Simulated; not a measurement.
# SrTiTe2: what a guessed cell relaxes into

Where does this trial cell of SrTiTe2 go when cell and atoms are let free?

Program: an electronic-structure code. Level of theory: DFT PBE, scalar-relativistic, plane waves, PAW. These are calculated values, not measurements.

**1. Starting point**

It takes space group P-3m1 (No. 164, trigonal). Conventional cell: a = 3.770 Å, b = 3.770 Å, c = 6.119 Å, α = 90.00°, β = 90.00°, γ = 120.00°. Sr (site symmetry -3m) has 6 Te at 2.94 Å and 2 Ti at 3.06 Å as nearest neighbours. Around Ti (site symmetry -3m) lie 6 Te at 2.43 Å. Around Te (site symmetry 3m) lie 3 Ti at 2.43 Å and 3 Sr at 2.94 Å.

As a file:

```cif
data_structure
_symmetry_space_group_name_H-M 'P 1'
_symmetry_Int_Tables_number 1
_cell_length_a 3.7695
_cell_length_b 3.7695
_cell_length_c 6.1187
_cell_angle_alpha 90.000
_cell_angle_beta 90.000
_cell_angle_gamma 120.000
_cell_volume 75.29
loop_
_atom_site_label
_atom_site_type_symbol
_atom_site_fract_x
_atom_site_fract_y
_atom_site_fract_z
_atom_site_occupancy
Sr1 Sr 0.00000 0.00000 0.50000 1
Ti1 Ti 0.00000 0.00000 0.00000 1
Te1 Te 0.33333 0.66667 0.82339 1
Te2 Te 0.66667 0.33333 0.17661 1
```

The cell is invented: close-packed anion layers stacked AB|A, with sites between them filled layer by layer (P-3m1, No. 164). Its size is a rough estimate.

**2. The guess as it stands, on a coarse mesh**

Input file input.yaml:

```yaml
crystal:
  lattice:
    - [3.76952504, 0.0, 0.0]
    - [-1.88476252, 3.26450444, 0.0]
    - [0.0, 0.0, 6.11873808]
  atoms:
    - { symbol: Sr, position: [0.0, 0.0, 0.5] }
    - { symbol: Ti, position: [0.0, 0.0, 0.0] }
    - { symbol: Te, position: [0.33333333, 0.66666667, 0.82339038] }
    - { symbol: Te, position: [0.66666667, 0.33333333, 0.17660962] }
basis:
  ecutwfc: 420
kpoints:
  mp_grid: { grid: [6, 6, 4] }
hamiltonian:
  xc: pbe
scf:
  occupations: { method: gaussian, width: 0.1 }
  lower_state_search: "off"
output:
  forces: true
  stress: true
  eigenvalues: true
```

Run with:

```console
dft run input.yaml --threads 1 --pin off --max-ram 2048MiB --backend cpu --events-out ev --progress --plain --runs-dir out
```

What it wrote (excerpt; [...] marks lines left out):

```text
[...]
SCF converged after 8 iterations
Free energy (F): -20000.854293 eV
[...]
E sigma→0 (E₀):  -20000.845673 eV
Entropy (-TS):   -0.017239 eV (-4.310 meV/atom)
Fermi energy:    17.237656 eV
[...]
--- Forces (eV/Å), atoms counted from 1 ---
  atom   1  Sr     0.00000000     0.00000000     0.00000000
  atom   2  Ti     0.00000000     0.00000000     0.00000000
  atom   3  Te     0.00000000    -0.00000000    -5.99675830
  atom   4  Te     0.00000000     0.00000000     5.99675830
[...]
--- Stress (GPa, compression-positive) ---
       64.227286       0.000000      -0.000000
        0.000000      64.227286       0.000000
        0.000000       0.000000      71.035708
  P = ⅓ Tr σ = 66.4968 GPa (664.968 kbar)
--- Band table (eV; the first three rows and the last of 24) ---
[...]
```

It took 3.2 s on 1 thread of Arm Neoverse V2, shared host; peak memory 0.37 GiB.

From the probe: pressure 66.5 GPa, largest force 6.00 eV/Å, gap on this mesh none (metal). A cheap, loose relaxation comes first.

**3. A loose first relaxation**

Changes to input.yaml since step 2:

```diff
@@ -23 +23,6 @@
   eigenvalues: true
+relax:
+  adjacent_minimum: "off"
+  f_tol: 0.04
+  max_steps: 70
+  cell: { stress_tol: 0.4 }
```

Run with:

```console
dft run input.yaml --threads 1 --pin off --max-ram 2048MiB --backend cpu --events-out ev --progress --plain --runs-dir out
```

What it wrote:

```text
Warning: RAYON_NUM_THREADS=1 ignored (pool sized by the plan → 1); use --threads N
Engine: dft, aarch64-unknown-linux-gnu
Pseudopotentials: kind: paw
Pseudopotential: Sr, paw, valence charge 10, recommended cutoff 420 eV (normal), Sr.paw
Pseudopotential: Ti, paw, valence charge 12, recommended cutoff 420 eV (normal), Ti.paw
Pseudopotential: Te, paw, valence charge 16, recommended cutoff 420 eV (normal), Te.paw
Functional definition: PBE
  parameter kappa = 0.804
  parameter beta = 0.06672455060314922
  exchange = pbe_x(kappa = kappa, mu = beta*pi^2/3)
  correlation = pbe_c(beta = beta)
Crystal: 4 atoms, lattice volume = 75.295 Å³
Basis set: ecut = 420 eV, 1473 PW (Γ), exchange–correlation on 54×54×90 points (8 copies of the dense FFT grid, shifted against one another)
Bands: 33, of which v1, the nominal top of the filled ones, is band 27 counted from 1 (26 counted from 0)
Symmetry: 12 space group operations
Space group: P-3m1 (ITA 164), of the structure as read, at distance tolerance 4.2e-5 Å
k-points: 24 of 144
Non-local potential: Sr, projectors of the file, l = 0: 3, l = 1: 2, l = 2: 2
Non-local potential: Ti, projectors of the file, l = 0: 3, l = 1: 2, l = 2: 3, l = 3: 1
Non-local potential: Te, projectors of the file, l = 0: 2, l = 1: 2, l = 2: 2, l = 3: 2
PAW form: soft (Blöchl's): semilocal exchange-correlation on the pseudo side does not see the compensation charge
PAW one-centre angular grid: Sr, 110 points (default); XC on 64 Gauss nodes
PAW one-centre angular grid: Ti, 590 points (default); XC on 64 Gauss nodes
PAW one-centre angular grid: Te, 590 points (default); XC on 64 Gauss nodes
Initial density: superposition of atomic densities (neutral atoms: chi_scale 0, normalization atom), corrected by the library's trained network
Initial wavefunctions: pseudopotential atomic-orbital guess
Functional: x = pbe(κ = 0.804, μ = 0.2195149727645171), c = pbe(β = 0.06672455060314922)
SCF iter   1: F=—  HF=-20000.918864 eV  |F-HF|=—  |Δ(HF+E_count)|=         —  Δρ=1.45e-2  dr2=4.67e-1  ethr=1.77e-3  ⟨swp⟩=7.4  Hψ=3887  notcnv=0
preconditioner: auto → Resta (q_TF=auto, 2.581 Å⁻¹)  ε∞=4.7  [insulator: Δε(μ)=0.133 eV  Ē_g=10.898 eV  σ=0.100 eV  W_gap=0.52  n_scr=22 (ndim 8)  ℏωp=21.0 eV  f_vac=0.000  D(μ)=3.10/eV (n_scr^D=22)  ε∞_Penn≈4.7]
SCF iter   2: F=—  HF=-20000.861359 eV  |F-HF|=—  |Δ(HF+E_count)|=   5.75e-2  Δρ=5.97e-3  dr2=5.76e-2  ethr=8.66e-4  ⟨swp⟩=2.2  Hψ=1071  notcnv=0  defer=10
preconditioner: auto → Kerker (q_TF=auto, 2.581 Å⁻¹)  [metal: Δε(μ)=0.040 eV  Ē_g=10.836 eV  σ=0.100 eV  W_gap=0.22  n_scr=22 (ndim 8)  ℏωp=21.0 eV  f_vac=0.000  D(μ)=3.20/eV (n_scr^D=22)]
SCF iter   3: F=—  HF=-20000.854541 eV  |F-HF|=—  |Δ(HF+E_count)|=   6.82e-3  Δρ=1.49e-3  dr2=1.89e-3  ethr=1.07e-4  ⟨swp⟩=2.0  Hψ=935  notcnv=0  defer=10
SCF iter   4: F=—  HF=-20000.854358 eV  |F-HF|=—  |Δ(HF+E_count)|=   1.83e-4  Δρ=3.97e-4  dr2=2.17e-4  ethr=3.50e-6  ⟨swp⟩=2.0  Hψ=989  notcnv=0  defer=10
SCF iter   5: F=—  HF=-20000.854312 eV  |F-HF|=—  |Δ(HF+E_count)|=   4.63e-5  Δρ=1.18e-4  dr2=2.09e-5  ethr=4.02e-7  ⟨swp⟩=2.0  Hψ=1317  notcnv=0  defer=10
SCF iter   6: F=—  HF=-20000.854293 eV  |F-HF|=—  |Δ(HF+E_count)|=   1.95e-5  Δρ=4.72e-5  dr2=2.22e-6  ethr=3.88e-8  ⟨swp⟩=2.0  Hψ=982  notcnv=0  defer=10
SCF iter   7: F=—  HF=-20000.854293 eV  |F-HF|=—  |Δ(HF+E_count)|=   2.20e-7  Δρ=1.19e-5  dr2=1.30e-7  ethr=4.12e-9  ⟨swp⟩=2.2  Hψ=1111  notcnv=0  defer=10
SCF iter   8: F=-20000.854293 eV  HF=-20000.854293 eV  |F-HF|=1.19e-9  |Δ(HF+E_count)|=   3.68e-8  Δρ=3.28e-6  dr2=7.67e-9  ethr=1.85e-10  ⟨swp⟩=8.1  Hψ=3371  notcnv=0
SCF 1 converged in 8 iterations: F = -20000.854293 eV  dr2 = 7.67e-9
relax step   1: F+E_penalty+E_count = -20000.85429292 eV  Δ(F+E_penalty+E_count) = +0.000e0 eV  max|allowed force component| = 5.997e0 eV/Å  Δτ_max = 0.0000 Å  P = +66.497 GPa  Ω = 75.295 Å³  (8 SCF iters, dr2 threshold 1.00e-7 eV, accepted)
Crystal: 4 atoms, lattice volume = 85.320 Å³
Basis set: ecut = 420 eV, 1713 PW (Γ), exchange–correlation on 54×54×90 points (8 copies of the dense FFT grid, shifted against one another)
Initial density: handed on by an earlier stage of this run
Initial wavefunctions: those handed on with the density
iter 1 solved again at ethr=1.36e-3 eV; its pass at ethr=3.10e-3 eV (dr2=7.33e-1 eV) is discarded
SCF iter   1: F=—  HF=-20005.087230 eV  |F-HF|=—  |Δ(HF+E_count)|=         —  Δρ=2.27e-2  dr2=7.37e-1  ethr=1.36e-3  ⟨swp⟩=1.0  Hψ=4716  notcnv=0
preconditioner: auto → Kerker (q_TF=auto, 2.528 Å⁻¹)  [metal: Δε(μ)=0.047 eV  Ē_g=10.532 eV  σ=0.100 eV  W_gap=0.25  n_scr=22 (ndim 8)  ℏωp=19.7 eV  f_vac=0.000  D(μ)=2.42/eV (n_scr^D=22)]
SCF iter   2: F=—  HF=-20004.988256 eV  |F-HF|=—  |Δ(HF+E_count)|=   9.90e-2  Δρ=1.26e-2  dr2=2.57e-1  ethr=1.36e-3  ⟨swp⟩=2.2  Hψ=970  notcnv=0
SCF iter   3: F=—  HF=-20004.932197 eV  |F-HF|=—  |Δ(HF+E_count)|=   5.61e-2  Δρ=2.02e-3  dr2=1.03e-2  ethr=4.75e-4  ⟨swp⟩=2.2  Hψ=1123  notcnv=0  defer=2
SCF iter   4: F=—  HF=-20004.931348 eV  |F-HF|=—  |Δ(HF+E_count)|=   8.50e-4  Δρ=7.34e-4  dr2=1.25e-3  ethr=1.90e-5  ⟨swp⟩=2.0  Hψ=1060  notcnv=0  defer=2
SCF iter   5: F=—  HF=-20004.931284 eV  |F-HF|=—  |Δ(HF+E_count)|=   6.39e-5  Δρ=2.12e-4  dr2=5.62e-5  ethr=2.31e-6  ⟨swp⟩=2.0  Hψ=964  notcnv=0  defer=2
SCF iter   6: F=—  HF=-20004.931266 eV  |F-HF|=—  |Δ(HF+E_count)|=   1.76e-5  Δρ=6.79e-5  dr2=6.42e-6  ethr=1.04e-7  ⟨swp⟩=3.0  Hψ=1435  notcnv=0  defer=2
SCF iter   7: F=—  HF=-20004.931266 eV  |F-HF|=—  |Δ(HF+E_count)|=   6.56e-8  Δρ=2.07e-5  dr2=4.34e-7  ethr=1.19e-8  ⟨swp⟩=2.9  Hψ=1331  notcnv=0  defer=2
SCF iter   8: F=-20004.931266 eV  HF=-20004.931266 eV  |F-HF|=1.65e-8  |Δ(HF+E_count)|=   9.38e-8  Δρ=6.36e-6  dr2=5.47e-8  ethr=7.41e-10  ⟨swp⟩=8.3  Hψ=3640  notcnv=0
SCF 2 converged in 8 iterations: F = -20004.931266 eV  dr2 = 5.47e-8
relax step   2: F+E_penalty+E_count = -20004.93126643 eV  Δ(F+E_penalty+E_count) = -4.077e0 eV  max|allowed force component| = 2.019e0 eV/Å  Δτ_max = 0.1266 Å  P = +33.922 GPa  Ω = 85.320 Å³  energy of the carried Pulay correction = -2.162e-3 eV  (8 SCF iters, dr2 threshold 4.00e-7 eV, accepted)
Crystal: 4 atoms, lattice volume = 94.438 Å³
Basis set: ecut = 420 eV, 1835 PW (Γ), exchange–correlation on 54×54×90 points (8 copies of the dense FFT grid, shifted against one another)
iter 1 solved again at ethr=3.13e-4 eV; its pass at ethr=3.10e-3 eV (dr2=1.69e-1 eV) is discarded
SCF iter   1: F=—  HF=-20006.531521 eV  |F-HF|=—  |Δ(HF+E_count)|=         —  Δρ=8.36e-3  dr2=1.73e-1  ethr=3.13e-4  ⟨swp⟩=1.0  Hψ=4199  notcnv=0
preconditioner: auto → Kerker (q_TF=auto, 2.486 Å⁻¹)  [metal: Δε(μ)=0.028 eV  Ē_g=10.064 eV  σ=0.100 eV  W_gap=0.15  n_scr=22 (ndim 8)  ℏωp=18.7 eV  f_vac=0.002  D(μ)=2.54/eV (n_scr^D=22)]
SCF iter   2: F=—  HF=-20006.505241 eV  |F-HF|=—  |Δ(HF+E_count)|=   2.63e-2  Δρ=5.14e-3  dr2=7.75e-2  ethr=3.13e-4  ⟨swp⟩=1.9  Hψ=866  notcnv=0
SCF iter   3: F=—  HF=-20006.484833 eV  |F-HF|=—  |Δ(HF+E_count)|=   2.04e-2  Δρ=1.11e-3  dr2=3.36e-3  ethr=1.44e-4  ⟨swp⟩=2.0  Hψ=1102  notcnv=0
SCF iter   4: F=—  HF=-20006.484510 eV  |F-HF|=—  |Δ(HF+E_count)|=   3.23e-4  Δρ=5.32e-4  dr2=4.35e-4  ethr=6.23e-6  ⟨swp⟩=2.0  Hψ=1002  notcnv=0
SCF iter   5: F=—  HF=-20006.484539 eV  |F-HF|=—  |Δ(HF+E_count)|=   2.86e-5  Δρ=1.23e-4  dr2=2.53e-5  ethr=8.06e-7  ⟨swp⟩=2.0  Hψ=989  notcnv=0
SCF iter   6: F=—  HF=-20006.484559 eV  |F-HF|=—  |Δ(HF+E_count)|=   2.05e-5  Δρ=4.36e-5  dr2=2.74e-6  ethr=4.68e-8  ⟨swp⟩=3.0  Hψ=1447  notcnv=0
SCF iter   7: F=-20006.484560 eV  HF=-20006.484560 eV  |F-HF|=2.68e-8  |Δ(HF+E_count)|=   5.25e-7  Δρ=1.43e-5  dr2=2.64e-7  ethr=7.41e-10  ⟨swp⟩=8.3  Hψ=3925  notcnv=0
SCF 3 converged in 7 iterations: F = -20006.484560 eV  dr2 = 2.64e-7
relax step   3: F+E_penalty+E_count = -20006.48455989 eV  Δ(F+E_penalty+E_count) = -1.553e0 eV  max|allowed force component| = 1.163e0 eV/Å  Δτ_max = 0.0169 Å  P = +18.172 GPa  Ω = 94.438 Å³  energy of the carried Pulay correction = -3.907e-3 eV  (7 SCF iters, dr2 threshold 4.00e-7 eV, accepted)
[... 13 lines left out ...]
relax step   4: F+E_penalty+E_count = -20007.29797270 eV  Δ(F+E_penalty+E_count) = -8.134e-1 eV  max|allowed force component| = 2.970e-1 eV/Å  Δτ_max = 0.0369 Å  P = +7.322 GPa  Ω = 103.825 Å³  energy of the carried Pulay correction = -5.522e-3 eV  (8 SCF iters, dr2 threshold 4.00e-7 eV, accepted)
[... 13 lines left out ...]
relax step   5: F+E_penalty+E_count = -20007.50579809 eV  Δ(F+E_penalty+E_count) = -2.078e-1 eV  max|allowed force component| = 1.024e-1 eV/Å  Δτ_max = 0.0028 Å  P = +1.064 GPa  Ω = 111.670 Å³  energy of the carried Pulay correction = -6.750e-3 eV  (8 SCF iters, dr2 threshold 4.00e-7 eV, accepted)
[... 11 lines left out ...]
relax step   6: F+E_penalty+E_count = -20007.51146750 eV  Δ(F+E_penalty+E_count) = -5.669e-3 eV  max|allowed force component| = 1.028e-2 eV/Å  Δτ_max = 0.0067 Å  P = +0.072 GPa  Ω = 113.011 Å³  energy of the carried Pulay correction = -6.950e-3 eV  (6 SCF iters, dr2 threshold 4.00e-7 eV, accepted)
[... 12 lines left out ...]
relax step   7: F+E_penalty+E_count = -20007.61512679 eV  Δ(F+E_penalty+E_count) = -1.037e-1 eV  max|allowed force component| = 1.480e-2 eV/Å  Δτ_max = 0.0000 Å  P = +1.740 GPa  Ω = 113.011 Å³  stress off target by 2.66e0 GPa  SCF on the basis re-selected at this cell (its energy is not comparable with the rows above)  (7 SCF iters)
[... 12 lines left out ...]
relax step   8: F+E_penalty+E_count = -20007.63658772 eV  Δ(F+E_penalty+E_count) = -2.146e-2 eV  max|allowed force component| = 1.305e-2 eV/Å  Δτ_max = 0.0035 Å  P = +0.418 GPa  Ω = 115.620 Å³  energy of the carried Pulay correction = -2.972e-4 eV  (6 SCF iters, dr2 threshold 4.00e-7 eV, accepted)
[... 10 lines left out ...]
relax step   9: F+E_penalty+E_count = -20007.63960362 eV  Δ(F+E_penalty+E_count) = -3.016e-3 eV  max|allowed force component| = 7.266e-3 eV/Å  Δτ_max = 0.0010 Å  P = -0.086 GPa  Ω = 116.609 Å³  energy of the carried Pulay correction = -4.223e-4 eV  (6 SCF iters, dr2 threshold 4.00e-7 eV, accepted)
iter 1 solved again at ethr=2.82e-6 eV; its pass at ethr=3.10e-3 eV (dr2=1.52e-3 eV) is discarded
SCF iter   1: F=—  HF=-20007.639291 eV  |F-HF|=—  |Δ(HF+E_count)|=         —  Δρ=2.05e-4  dr2=1.35e-6  ethr=2.82e-6  ⟨swp⟩=3.0  Hψ=5792  notcnv=0
eigensolver tolerance schedule: the retry pair's looser diagonalisation over-reported the residual by 1127.37 of it (diagonalisation noise at an unbounded share of the residual, at the tolerance the schedule requests for it); recorded, not acted on — ethr = c·dr2/N_el stays at c = 1.0e-1
preconditioner: auto → Kerker (q_TF=auto, 2.400 Å⁻¹)  [metal: Δε(μ)=0.019 eV  Ē_g=6.217 eV  σ=0.100 eV  W_gap=0.11  n_scr=34 (ndim 8)  ℏωp=14.6 eV  f_vac=0.004  D(μ)=2.64/eV (n_scr^D=22)]
SCF iter   2: F=—  HF=-20007.639810 eV  |F-HF|=—  |Δ(HF+E_count)|=   5.20e-4  Δρ=1.04e-4  dr2=3.24e-7  ethr=2.50e-9  ⟨swp⟩=3.7  Hψ=2084  notcnv=0
SCF iter   3: F=—  HF=-20007.639969 eV  |F-HF|=—  |Δ(HF+E_count)|=   1.59e-4  Δρ=1.64e-5  dr2=3.44e-8  ethr=6.00e-10  ⟨swp⟩=2.0  Hψ=962  notcnv=0
SCF iter   4: F=—  HF=-20007.639973 eV  |F-HF|=—  |Δ(HF+E_count)|=   3.88e-6  Δρ=2.00e-6  dr2=7.81e-9  ethr=6.36e-11  ⟨swp⟩=2.0  Hψ=970  notcnv=0
iter 5 did not close the SCF: its close was put off for the readings that it lacked (scf_convergence_deferred on its scf_iter line)
SCF iter   5: F=-20007.639973 eV  HF=-20007.639973 eV  |F-HF|=2.54e-9  |Δ(HF+E_count)|=   7.30e-9  Δρ=1.08e-6  dr2=2.09e-9  ethr=1.45e-11  ⟨swp⟩=2.0  Hψ=980  notcnv=0
SCF iter   6: F=-20007.639973 eV  HF=-20007.639973 eV  |F-HF|=1.46e-11  |Δ(HF+E_count)|=   3.01e-9  Δρ=3.09e-7  dr2=1.63e-10  ethr=3.87e-12  ⟨swp⟩=4.2  Hψ=3235  notcnv=0
SCF 10 converged in 6 iterations: F = -20007.639973 eV  dr2 = 1.63e-10
relax step  10: F+E_penalty+E_count = -20007.63997296 eV  Δ(F+E_penalty+E_count) = -3.693e-4 eV  max|allowed force component| = 7.176e-3 eV/Å  Δτ_max = 0.0000 Å  P = -0.091 GPa  Ω = 116.609 Å³  stress off target by 1.61e-1 GPa  SCF on the basis re-selected at this cell (its energy is not comparable with the rows above)  (6 SCF iters)
basis re-selected at this cell: Δ(F+E_penalty+E_count) = -3.693e-4 eV, ΔP = -0.005 GPa vs the last step (what re-selecting the basis moved, of the pressure what is left beyond the Pulay correction that the steps carried, after the strain that the cell walked since its last selection, with what the two solves' SCF thresholds leave and, on support functions, any second-order correction that the steps lacked; it is no measure of the basis error at this ecutwfc). This SCF's stress stands 1.61e-1 GPa from its target on what of the cell is left free (relax.cell.stress_tol is 4.00e-1 GPa) and its largest allowed force component is 7.18e-3 eV/Å (relax.f_tol is 4.00e-2 eV/Å): within both
SCF converged after 6 iterations
Free energy (F): -20007.639973 eV
Harris-Foulkes:  -20007.639973 eV  (|F-HF|=1.46e-11)
Internal energy: -20007.626769 eV  (E = F + TS)
E sigma→0 (E₀):  -20007.633371 eV
Entropy (-TS):   -0.013204 eV (-3.301 meV/atom)
Fermi energy:    10.423446 eV
--- Per-component energies (eV) ---
  E_band       = -772.559985
  E_kinetic    = 879.459174
  E_local      = -4424.386484  (includes V_loc(G=0)·N_el)
  E_nonlocal   = -407.544315
  E_hartree    = 2324.020386
  E_xc         = -519.948061
  E_vxc        = -493.266709  (∫ρ·V_xc dr)
  E_paw        = -13069.172700  (= ΣΔE_a)
  E_vpaw       = -974.862760  (= ΣTr[D̂ρ^β])
  E_aug_tail   = -0.000266  (compensation charges beyond the density's cutoff)
  E_ewald      = -4790.054503
  E_smearing   = -0.013204  (= −TS)
  E_closure    = -0.000000  (closes the sum)
  Σ components = -20007.639973   (vs F -20007.639973, Δ=0.00e0)
--- Forces (eV/Å), atoms counted from 1 ---
  atom   1  Sr     0.00000000     0.00000000     0.00000000
  atom   2  Ti     0.00000000    -0.00000000     0.00000000
  atom   3  Te    -0.00000000     0.00000000    -0.00717576
  atom   4  Te    -0.00000000    -0.00000000     0.00717576
  max |Σ_I F_I| component: 6.94e-18 eV/Å
--- Stress (GPa, compression-positive) ---
       -0.161019      -0.000000      -0.000000
        0.000000      -0.161019      -0.000000
       -0.000000      -0.000000       0.047860
  P = ⅓ Tr σ = -0.0914 GPa (-0.914 kbar)
--- Band table (eV; the first three rows and the last of 24) ---
  k-point 0: bands = ["-47.3032", "-26.8271", "-26.8271", "-26.8266", "-26.8266", "-26.8142", "-26.8142", "-26.8083", "-26.8083", "-26.8079", "-26.8079", "-25.6510", "-23.6567", "-23.6567", "-23.3961", "-7.7408", "-7.6703", "-7.6703", "-2.1834", "-1.0192", "4.9188", "7.2902", "7.2902", "8.7847", "9.1073", "9.1073", "9.7911", "10.2844", "10.2844", "11.4027", "11.4027", "12.0112", "12.9797"]
  k-point 1: bands = ["-47.3032", "-26.8271", "-26.8271", "-26.8265", "-26.8265", "-26.8144", "-26.8141", "-26.8082", "-26.8082", "-26.8079", "-26.8079", "-25.6510", "-23.6567", "-23.6567", "-23.3961", "-7.7434", "-7.6703", "-7.6703", "-2.0797", "-1.1701", "5.2886", "7.3676", "7.3676", "7.8466", "8.8513", "8.8513", "10.2637", "10.3249", "10.3249", "11.7892", "11.7892", "12.1395", "13.1000"]
  k-point 2: bands = ["-47.3032", "-26.8271", "-26.8271", "-26.8265", "-26.8265", "-26.8144", "-26.8140", "-26.8082", "-26.8082", "-26.8079", "-26.8079", "-25.6511", "-23.6567", "-23.6567", "-23.3960", "-7.7461", "-7.6703", "-7.6703", "-1.9297", "-1.3652", "5.9455", "6.8731", "7.4647", "7.4647", "8.6118", "8.6118", "10.3581", "10.3581", "10.6322", "11.7539", "12.3068", "12.3068", "12.8547"]
  k-point 23: bands = ["-47.3027", "-26.8276", "-26.8276", "-26.8271", "-26.8269", "-26.8129", "-26.8129", "-26.8079", "-26.8069", "-26.8065", "-26.8065", "-25.6355", "-23.6669", "-23.6669", "-23.3908", "-7.8196", "-7.8196", "-7.6578", "-1.0404", "-1.0404", "5.8684", "5.9098", "5.9098", "6.6222", "7.2623", "7.2623", "10.6022", "10.7338", "10.7338", "11.4720", "11.4720", "12.7962", "12.7962"]
--- Relaxed structure (8 steps of the walk, 8 accepted, 2 SCFs on fresh bases) ---
  F+E_penalty+E_count = -20007.63997296 eV   max|allowed force component| = 7.176e-3 eV/Å   (the final SCF, on the basis selected at the relaxed cell)
  cell:  # Å, volume = 116.6091 Å³
    - [4.248416124766946, -5.161325810076416e-33, -3.209262960325099e-33]
    - [-2.124208062383473, 3.6792362898956146, 4.183364014415633e-17]
    - [-1.1907003388802027e-32, 7.840978362561319e-17, 7.460153978621148]
  atoms:
    - { symbol: Sr, position: [-7.703719777548943e-34, 0.0, 0.5] }
    - { symbol: Ti, position: [-1.985399248021285e-35, -2.7254964006316785e-34, -1.7719375438366608e-20] }
    - { symbol: Te, position: [0.3333333333333333, 0.6666666666666666, 0.7931310143704338] }
    - { symbol: Te, position: [0.6666666666666666, 0.3333333333333333, 0.20686898562956627] }
```

It took 42 s on 1 thread of Arm Neoverse V2, shared host; peak memory 0.42 GiB.

The steps of the relaxation:

```csv
step,E - E(step 1) (eV/cell),largest force component (eV/Å),pressure (GPa),volume (Å³)
1,0.0000,5.9968,66.50,75.29
2,-4.0770,2.0187,33.92,85.32
3,-5.6303,1.1626,18.17,94.44
4,-6.4437,0.2970,7.32,103.82
5,-6.6515,0.1024,1.06,111.67
6,-6.6572,0.0103,0.07,113.01
7,-6.7608,0.0148,1.74,113.01
8,-6.7823,0.0131,0.42,115.62
9,-6.7853,0.0073,-0.09,116.61
10,-6.7857,0.0072,-0.09,116.61
```

Step 1 is the start. Steps 7, 10 each repeat the geometry before them on a plane-wave basis chosen anew, so the energy can jump there without any move.

|  | before | after | change |
| --- | --- | --- | --- |
| a (Å) | 3.770 | 4.248 | +12.7 % |
| b (Å) | 3.770 | 4.248 | +12.7 % |
| c (Å) | 6.119 | 7.460 | +21.9 % |
| volume (Å³/atom) | 18.82 | 29.15 | +54.9 % |
| shortest distance (Å) | 2.430 | 2.898 | +19.3 % |
| space group (0.01 Å) | P-3m1 | P-3m1 | same |

The run keeps the 12 symmetry operations of the start, so it could not have lowered the symmetry.

(Part 1 of 2 ends here.)
